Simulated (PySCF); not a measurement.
# C₂H₅Br: NMR shieldings, spin-spin couplings, relativistic core levels

What do calculations give for the NMR shieldings, spin-spin couplings, relativistic core levels of C₂H₅Br (`CCBr`)?

Programs: PySCF 2.14.0, with routines of our own; each step states its level. All values are computed. Atoms count from 0.

## (1) The starting structure

8 atoms, charge 0, multiplicity 1; geometry from: GFN2-xTB.

## (2) Optimising the geometry at PBE0-D3(BJ)/def2-SVP

The job: settings as JSON, then the geometry in Å.

```
{"job": {"xc": "PBE0", "basis": "def2-SVP", "d3": "d3bj", "grid": 1, "maxiter": 30, "shake": 0.01, "kind": "geom"}, "charge": 0, "multiplicity": 1}
C     -0.761460     0.188180    -0.009000
C      0.607310    -0.373840     0.037700
Br     1.947380     1.015800    -0.253200
H     -0.939900     0.672240    -0.985930
H     -1.514000    -0.584940     0.138890
H     -0.917500     0.975930     0.754590
H      0.784170    -1.110920    -0.742840
H      0.849140    -0.801590     1.007320
```

Started as:

```
$ OMP_NUM_THREADS=1 python heavy_run.py task.json out
```

This one command runs all jobs of the session in turn.

Standard output:

```text
step   0  E = -2652.61753336  max force = 0.021771
step   1  E = -2652.61852971  max force = 0.002793
step   2  E = -2652.61854729  max force = 0.000535
step   3  E = -2652.61854986  max force = 0.000150
optimisation converged
```

Run time: 6 s. Hardware: 1 thread of Intel Xeon 6975P-C, shared host; peak memory 0.37 GiB.

Relaxation path:

```
step  energy from step 0 (eV)  largest force component (eV/Å)
   0                   0.0000                          1.1195
   1                  -0.0271                          0.1436
   2                  -0.0276                          0.0275
   3                  -0.0277                          0.0077
```

Close pairs (by a distance rule), those that changed most:

```
  bond  before (Å)  after (Å)  change (Å)
 C0–C1       1.480      1.508      +0.028
 C0–H4       1.089      1.102      +0.013
 C1–H7       1.087      1.098      +0.011
 C1–H6       1.088      1.098      +0.010
 C0–H5       1.108      1.100      -0.008
 C0–H3       1.105      1.100      -0.005
C1–Br2       1.952      1.949      -0.003
```

The next job starts from the end point, and lists it.

```
                         at the end point                 value
  point group (found at 0.08 Å tolerance)                    Cs
rotational constants (GHz, main isotopes)  30.406, 3.790, 3.520
                        dipole moment (D)                  2.02
```

## (3) NMR shieldings: PBE0/pcJ-2 Br:dyall-v3z (triple-zeta basis), spin–orbit

The job: settings as JSON, then the geometry in Å.

```
{"job": {"kind": "hnmr", "xc": "PBE0", "basis": {"default": "pcJ-2", "Br": "dyall-v3z"}, "rel": "so"}, "charge": 0, "multiplicity": 1}
C     -0.731346     0.234589     0.013048
C      0.664183    -0.336909     0.048222
Br     2.022203     1.037295    -0.210113
H     -0.937391     0.726900    -0.948497
H     -1.464947    -0.576982     0.148163
H     -0.882573     0.971425     0.815350
H      0.833515    -1.073304    -0.748005
H      0.898589    -0.804408     1.013396
```

Level: PBE0/pcJ-2 Br:dyall-v3z GIAO NMR shielding, X2C with spin-orbit coupling, screened-nuclear two-electron part, Gaussian nuclei, gas phase.

Standard output:

```text
spin-free SCF
coarse grid: 30056 points
cycle   1  E = -2685.2312229595  dE = -3.509e-02  |g| = 3.018e-01  |ddm| = 1.639e+00
cycle   2  E = -2685.2339506397  dE = -2.728e-03  |g| = 2.352e-01  |ddm| = 3.694e-01
cycle   3  E = -2685.2469463411  dE = -1.300e-02  |g| = 6.130e-02  |ddm| = 1.743e-01
cycle   4  E = -2685.2475457225  dE = -5.994e-04  |g| = 1.522e-02  |ddm| = 2.851e-02
cycle   5  E = -2685.2475721373  dE = -2.641e-05  |g| = 4.600e-03  |ddm| = 8.980e-03
cycle   6  E = -2685.2475773697  dE = -5.232e-06  |g| = 9.776e-04  |ddm| = 3.419e-03
final grid: 62352 points
cycle   7  E = -2685.2475258836  dE = -3.899e-07  |g| = 4.645e-03  |ddm| = 2.216e-03
cycle   8  E = -2685.2475251817  dE =  7.019e-07  |g| = 2.321e-03  |ddm| = 2.267e-03
cycle   9  E = -2685.2475254660  dE = -2.843e-07  |g| = 2.052e-03  |ddm| = 2.553e-03
cycle  10  E = -2685.2475264009  dE = -9.349e-07  |g| = 4.858e-05  |ddm| = 1.167e-03
cycle  11  E = -2685.2475264014  dE = -5.648e-10  |g| = 5.774e-06  |ddm| = 2.988e-05
converged SCF energy = -2685.2475264014
two-component SCF
cycle   1  E = -2685.1797797379  dE = -2.685e+03  |FDS-SDF| = 2.628e+01
cycle   2  E = -2685.3269445488  dE = -1.472e-01  |FDS-SDF| = 9.680e-02
cycle   3  E = -2685.3270769693  dE = -1.324e-04  |FDS-SDF| = 4.086e-03
cycle   4  E = -2685.3270863884  dE = -9.419e-06  |FDS-SDF| = 1.956e-03
cycle   5  E = -2685.3270875994  dE = -1.211e-06  |FDS-SDF| = 9.640e-04
cycle   6  E = -2685.3270881217  dE = -5.222e-07  |FDS-SDF| = 1.678e-04
cycle   7  E = -2685.3270881394  dE = -1.775e-08  |FDS-SDF| = 1.143e-04
cycle   8  E = -2685.3270881431  dE = -3.628e-09  |FDS-SDF| = 1.297e-05
converged, E = -2685.3270881431

Field gradients (au) and densities at the nuclei (bohr^-3)
atom        Vxx        Vyy        Vzz        centre      nuclear mean
  0 C     -0.0297    -0.0563     0.0860        126.479        126.474
  1 C     -0.1916    -0.2425     0.4341        126.553        126.549
  2 Br    -3.8475    -3.9104     7.7579      44134.100      43494.580
  3 H     -0.1302    -0.1386     0.2687          0.476          0.476
  4 H     -0.1299    -0.1383     0.2682          0.474          0.474
  5 H     -0.1301    -0.1386     0.2687          0.476          0.476
  6 H     -0.1288    -0.1379     0.2667          0.480          0.480
  7 H     -0.1288    -0.1378     0.2667          0.480          0.480
without picture change
  2 Br                           8.0371                     78479.051

Core orbital energies (eV)
atom   shell        mean    spread
  2 Br 1s       -13364.408   0.000
  2 Br 2s        -1753.688   0.000
  2 Br 3s         -246.678   0.000
  2 Br 4s          -21.920   0.000
  2 Br 2p1/2     -1577.349   0.000
  2 Br 2p3/2     -1529.937   0.064
  2 Br 3p1/2      -184.974   0.000
  2 Br 3p3/2      -178.023   0.197
  2 Br 3d3/2       -71.045   0.224
  2 Br 3d5/2       -69.955   0.299

Shielding tensors (ppm)
atom      isotropic    diamagn.    paramagn.     s11        s22        s33       span
  0 C       163.31      241.99      -78.68     146.05     157.39     186.49      40.44
  1 C       155.65      238.72      -83.07     129.64     161.18     176.12      46.47
  2 Br     2601.17     2982.59     -381.42    2117.77    2404.10    3281.64    1163.87
  3 H        29.69       29.11        0.58      25.33      28.45      35.29       9.97
  4 H        29.52       29.10        0.42      24.27      26.61      37.69      13.42
  5 H        29.68       29.09        0.59      25.38      28.35      35.32       9.94
  6 H        27.85       28.38       -0.53      20.98      27.25      35.31      14.32
  7 H        27.84       28.36       -0.52      21.00      27.24      35.28      14.29
```

Run time: 1.7 min. Hardware: 1 thread of Intel Xeon 6975P-C, shared host; peak memory 1.6 GiB.

Key values:

```
                       quantity       value
energy from spin-orbit coupling  -0.0796 Eh
```

## (4) Spin-spin couplings: PBE0/pcJ-2 Br:dyall-v3z (triple-zeta basis), spin–orbit

The job, as its differences from that of step 3:

```diff
@@ -1,2 +1,2 @@
-{"job": {"kind": "hnmr", "xc": "PBE0", "basis": {"default": "pcJ-2", "Br": "dyall-v3z"}, "rel": "so"}, "charge": 0, "multiplicity": 1}
+{"job": {"kind": "hj", "xc": "PBE0", "basis": {"default": "pcJ-2", "Br": "dyall-v3z"}, "rel": "so", "atoms": [2]}, "charge": 0, "multiplicity": 1}
 C     -0.731346     0.234589     0.013048
```

Level: PBE0/pcJ-2 Br:dyall-v3z indirect spin-spin coupling, X2C with spin-orbit coupling, screened-nuclear two-electron part, Gaussian nuclei, gas phase.

Standard output:

```text
spin-free SCF
coarse grid: 30056 points
cycle   1  E = -2685.2312229595  dE = -3.509e-02  |g| = 3.018e-01  |ddm| = 1.639e+00
cycle   2  E = -2685.2339506397  dE = -2.728e-03  |g| = 2.352e-01  |ddm| = 3.694e-01
cycle   3  E = -2685.2469463411  dE = -1.300e-02  |g| = 6.130e-02  |ddm| = 1.743e-01
cycle   4  E = -2685.2475457225  dE = -5.994e-04  |g| = 1.522e-02  |ddm| = 2.851e-02
cycle   5  E = -2685.2475721373  dE = -2.641e-05  |g| = 4.600e-03  |ddm| = 8.980e-03
cycle   6  E = -2685.2475773697  dE = -5.232e-06  |g| = 9.776e-04  |ddm| = 3.419e-03
final grid: 62352 points
cycle   7  E = -2685.2475258836  dE = -3.899e-07  |g| = 4.645e-03  |ddm| = 2.216e-03
cycle   8  E = -2685.2475251817  dE =  7.019e-07  |g| = 2.321e-03  |ddm| = 2.267e-03
cycle   9  E = -2685.2475254660  dE = -2.843e-07  |g| = 2.052e-03  |ddm| = 2.553e-03
cycle  10  E = -2685.2475264009  dE = -9.349e-07  |g| = 4.858e-05  |ddm| = 1.167e-03
cycle  11  E = -2685.2475264014  dE = -5.648e-10  |g| = 5.774e-06  |ddm| = 2.988e-05
converged SCF energy = -2685.2475264014
two-component SCF
cycle   1  E = -2685.1797797379  dE = -2.685e+03  |FDS-SDF| = 2.628e+01
cycle   2  E = -2685.3269445488  dE = -1.472e-01  |FDS-SDF| = 9.680e-02
cycle   3  E = -2685.3270769693  dE = -1.324e-04  |FDS-SDF| = 4.086e-03
cycle   4  E = -2685.3270863884  dE = -9.419e-06  |FDS-SDF| = 1.956e-03
cycle   5  E = -2685.3270875994  dE = -1.211e-06  |FDS-SDF| = 9.640e-04
cycle   6  E = -2685.3270881217  dE = -5.222e-07  |FDS-SDF| = 1.678e-04
cycle   7  E = -2685.3270881394  dE = -1.775e-08  |FDS-SDF| = 1.143e-04
cycle   8  E = -2685.3270881431  dE = -3.628e-09  |FDS-SDF| = 1.297e-05
converged, E = -2685.3270881431

Indirect spin-spin couplings
  i        j     bonds      J/Hz   K/1e19 T2/J   anisotropy/Hz
  2  79Br   0  13C    2        3.98        5.24        34.3
  2  79Br   1  13C    1      -77.81     -102.44        67.1
  2  79Br   3   1H    3        5.82        1.93        10.0
  2  79Br   4   1H    3       27.25        9.03        57.8
  2  79Br   5   1H    3        5.17        1.71         9.3
  2  79Br   6   1H    2       21.48        7.11       -29.7
  2  79Br   7   1H    2       21.58        7.14       -29.6
```

Wall time 81 s (1 thread of Intel Xeon 6975P-C, shared host); peak memory 1.4 GiB.

In short:

```
                       quantity       value
energy from spin-orbit coupling  -0.0796 Eh
```

## (5) Relativistic core levels: PBE0/pcJ-2 Br:dyall-v3z (triple-zeta basis), spin–orbit

The job, as its differences from that of step 4:

```diff
@@ -1,2 +1,2 @@
-{"job": {"kind": "hj", "xc": "PBE0", "basis": {"default": "pcJ-2", "Br": "dyall-v3z"}, "rel": "so", "atoms": [2]}, "charge": 0, "multiplicity": 1}
+{"job": {"kind": "hxps", "xc": "PBE0", "basis": {"default": "pcJ-2", "Br": "dyall-v3z"}, "rel": "so", "holes": [[2, "3d"]]}, "charge": 0, "multiplicity": 1}
 C     -0.731346     0.234589     0.013048
```

With the program's defaults for keys left out, this is: PBE0/pcJ-2 Br:dyall-v3z core ionisation, delta-SCF with one localised hole, X2C with spin-orbit coupling, screened-nuclear two-electron part, Gaussian nuclei, gas phase.

Standard output:

```text
spin-free SCF
coarse grid: 30056 points
cycle   1  E = -2685.2312229595  dE = -3.509e-02  |g| = 3.018e-01  |ddm| = 1.639e+00
cycle   2  E = -2685.2339506397  dE = -2.728e-03  |g| = 2.352e-01  |ddm| = 3.694e-01
cycle   3  E = -2685.2469463411  dE = -1.300e-02  |g| = 6.130e-02  |ddm| = 1.743e-01
cycle   4  E = -2685.2475457225  dE = -5.994e-04  |g| = 1.522e-02  |ddm| = 2.851e-02
cycle   5  E = -2685.2475721373  dE = -2.641e-05  |g| = 4.600e-03  |ddm| = 8.980e-03
cycle   6  E = -2685.2475773697  dE = -5.232e-06  |g| = 9.776e-04  |ddm| = 3.419e-03
final grid: 62352 points
cycle   7  E = -2685.2475258836  dE = -3.899e-07  |g| = 4.645e-03  |ddm| = 2.216e-03
cycle   8  E = -2685.2475251817  dE =  7.019e-07  |g| = 2.321e-03  |ddm| = 2.267e-03
cycle   9  E = -2685.2475254660  dE = -2.843e-07  |g| = 2.052e-03  |ddm| = 2.553e-03
cycle  10  E = -2685.2475264009  dE = -9.349e-07  |g| = 4.858e-05  |ddm| = 1.167e-03
cycle  11  E = -2685.2475264014  dE = -5.648e-10  |g| = 5.774e-06  |ddm| = 2.988e-05
converged SCF energy = -2685.2475264014
two-component SCF
cycle   1  E = -2685.1797797379  dE = -2.685e+03  |FDS-SDF| = 2.628e+01
cycle   2  E = -2685.3269445488  dE = -1.472e-01  |FDS-SDF| = 9.680e-02
cycle   3  E = -2685.3270769693  dE = -1.324e-04  |FDS-SDF| = 4.086e-03
cycle   4  E = -2685.3270863884  dE = -9.419e-06  |FDS-SDF| = 1.956e-03
cycle   5  E = -2685.3270875994  dE = -1.211e-06  |FDS-SDF| = 9.640e-04
cycle   6  E = -2685.3270881217  dE = -5.222e-07  |FDS-SDF| = 1.678e-04
cycle   7  E = -2685.3270881394  dE = -1.775e-08  |FDS-SDF| = 1.143e-04
cycle   8  E = -2685.3270881431  dE = -3.628e-09  |FDS-SDF| = 1.297e-05
converged, E = -2685.3270881431

Field gradients (au) and densities at the nuclei (bohr^-3)
atom        Vxx        Vyy        Vzz        centre      nuclear mean
  0 C     -0.0297    -0.0563     0.0860        126.479        126.474
  1 C     -0.1916    -0.2425     0.4341        126.553        126.549
  2 Br    -3.8475    -3.9104     7.7579      44134.100      43494.580
  3 H     -0.1302    -0.1386     0.2687          0.476          0.476
  4 H     -0.1299    -0.1383     0.2682          0.474          0.474
  5 H     -0.1301    -0.1386     0.2687          0.476          0.476
  6 H     -0.1288    -0.1379     0.2667          0.480          0.480
  7 H     -0.1288    -0.1378     0.2667          0.480          0.480
without picture change
  2 Br                           8.0371                     78479.051

Core orbital energies (eV)
atom   shell        mean    spread
  2 Br 1s       -13364.408   0.000
  2 Br 2s        -1753.688   0.000
  2 Br 3s         -246.678   0.000
  2 Br 4s          -21.920   0.000
  2 Br 2p1/2     -1577.349   0.000
  2 Br 2p3/2     -1529.937   0.064
  2 Br 3p1/2      -184.974   0.000
  2 Br 3p3/2      -178.023   0.197
  2 Br 3d3/2       -71.045   0.224
  2 Br 3d5/2       -69.955   0.299

hole in 3d5/2 of atom 2
cycle   1  E = -2682.1823726636  dE = -2.682e+03  |FDS-SDF| = 2.205e+00
cycle   2  E = -2682.3003460492  dE = -1.180e-01  |FDS-SDF| = 2.204e+00
cycle   3  E = -2682.5472715283  dE = -2.469e-01  |FDS-SDF| = 1.266e-01
cycle   4  E = -2682.5491635702  dE = -1.892e-03  |FDS-SDF| = 3.726e-02
cycle   5  E = -2682.5494610179  dE = -2.974e-04  |FDS-SDF| = 1.232e-02
cycle   6  E = -2682.5494976806  dE = -3.666e-05  |FDS-SDF| = 1.822e-03
cycle   7  E = -2682.5494984354  dE = -7.548e-07  |FDS-SDF| = 7.110e-04
cycle   8  E = -2682.5494985973  dE = -1.619e-07  |FDS-SDF| = 2.060e-04
cycle   9  E = -2682.5494986306  dE = -3.337e-08  |FDS-SDF| = 8.003e-05
converged, E = -2682.5494986306

Core binding energies (eV)
atom   line    delta-SCF   -orbital   splitting
  2 Br 3d5/2      75.518      69.95      1.09
```

Wall time 59 s (1 thread of Intel Xeon 6975P-C, shared host); peak memory 1.5 GiB.

Key values:

```
                       quantity       value
energy from spin-orbit coupling  -0.0796 Eh
```

## (6) Results

| quantity | value |
| --- | --- |
| point group | Cs |
| rotational constants (main isotopes) | 30.41, 3.79, 3.52 GHz |
| energy from spin-orbit coupling (step 3, PBE0/pcJ-2 Br:dyall-v3z (triple-zeta basis), spin–orbit) | -0.0796 Eh |
| shieldings (step 3, PBE0/pcJ-2 Br:dyall-v3z (triple-zeta basis), spin–orbit) | C0 163.3, C1 155.6, Br2 2601.2 ppm |
| energy from spin-orbit coupling (step 4, PBE0/pcJ-2 Br:dyall-v3z (triple-zeta basis), spin–orbit) | -0.0796 Eh |
| largest reduced coupling (step 4, PBE0/pcJ-2 Br:dyall-v3z (triple-zeta basis), spin–orbit) | Br2–C1: J = -77.8 Hz, K = -102·10¹⁹ T²/J |
| Br2 3d5/2 binding energy (step 5, PBE0/pcJ-2 Br:dyall-v3z (triple-zeta basis), spin–orbit) | 75.5 eV, 3d3/2 76.6 eV |
| energy from spin-orbit coupling (step 5, PBE0/pcJ-2 Br:dyall-v3z (triple-zeta basis), spin–orbit) | -0.0796 Eh |

Over 3 steps the energy fell by 0.028 eV; of the close pairs, C0–C1 changed most, 1.480 to 1.508 Å. In step 3, Br2 has the widest tensor, 1164 ppm.
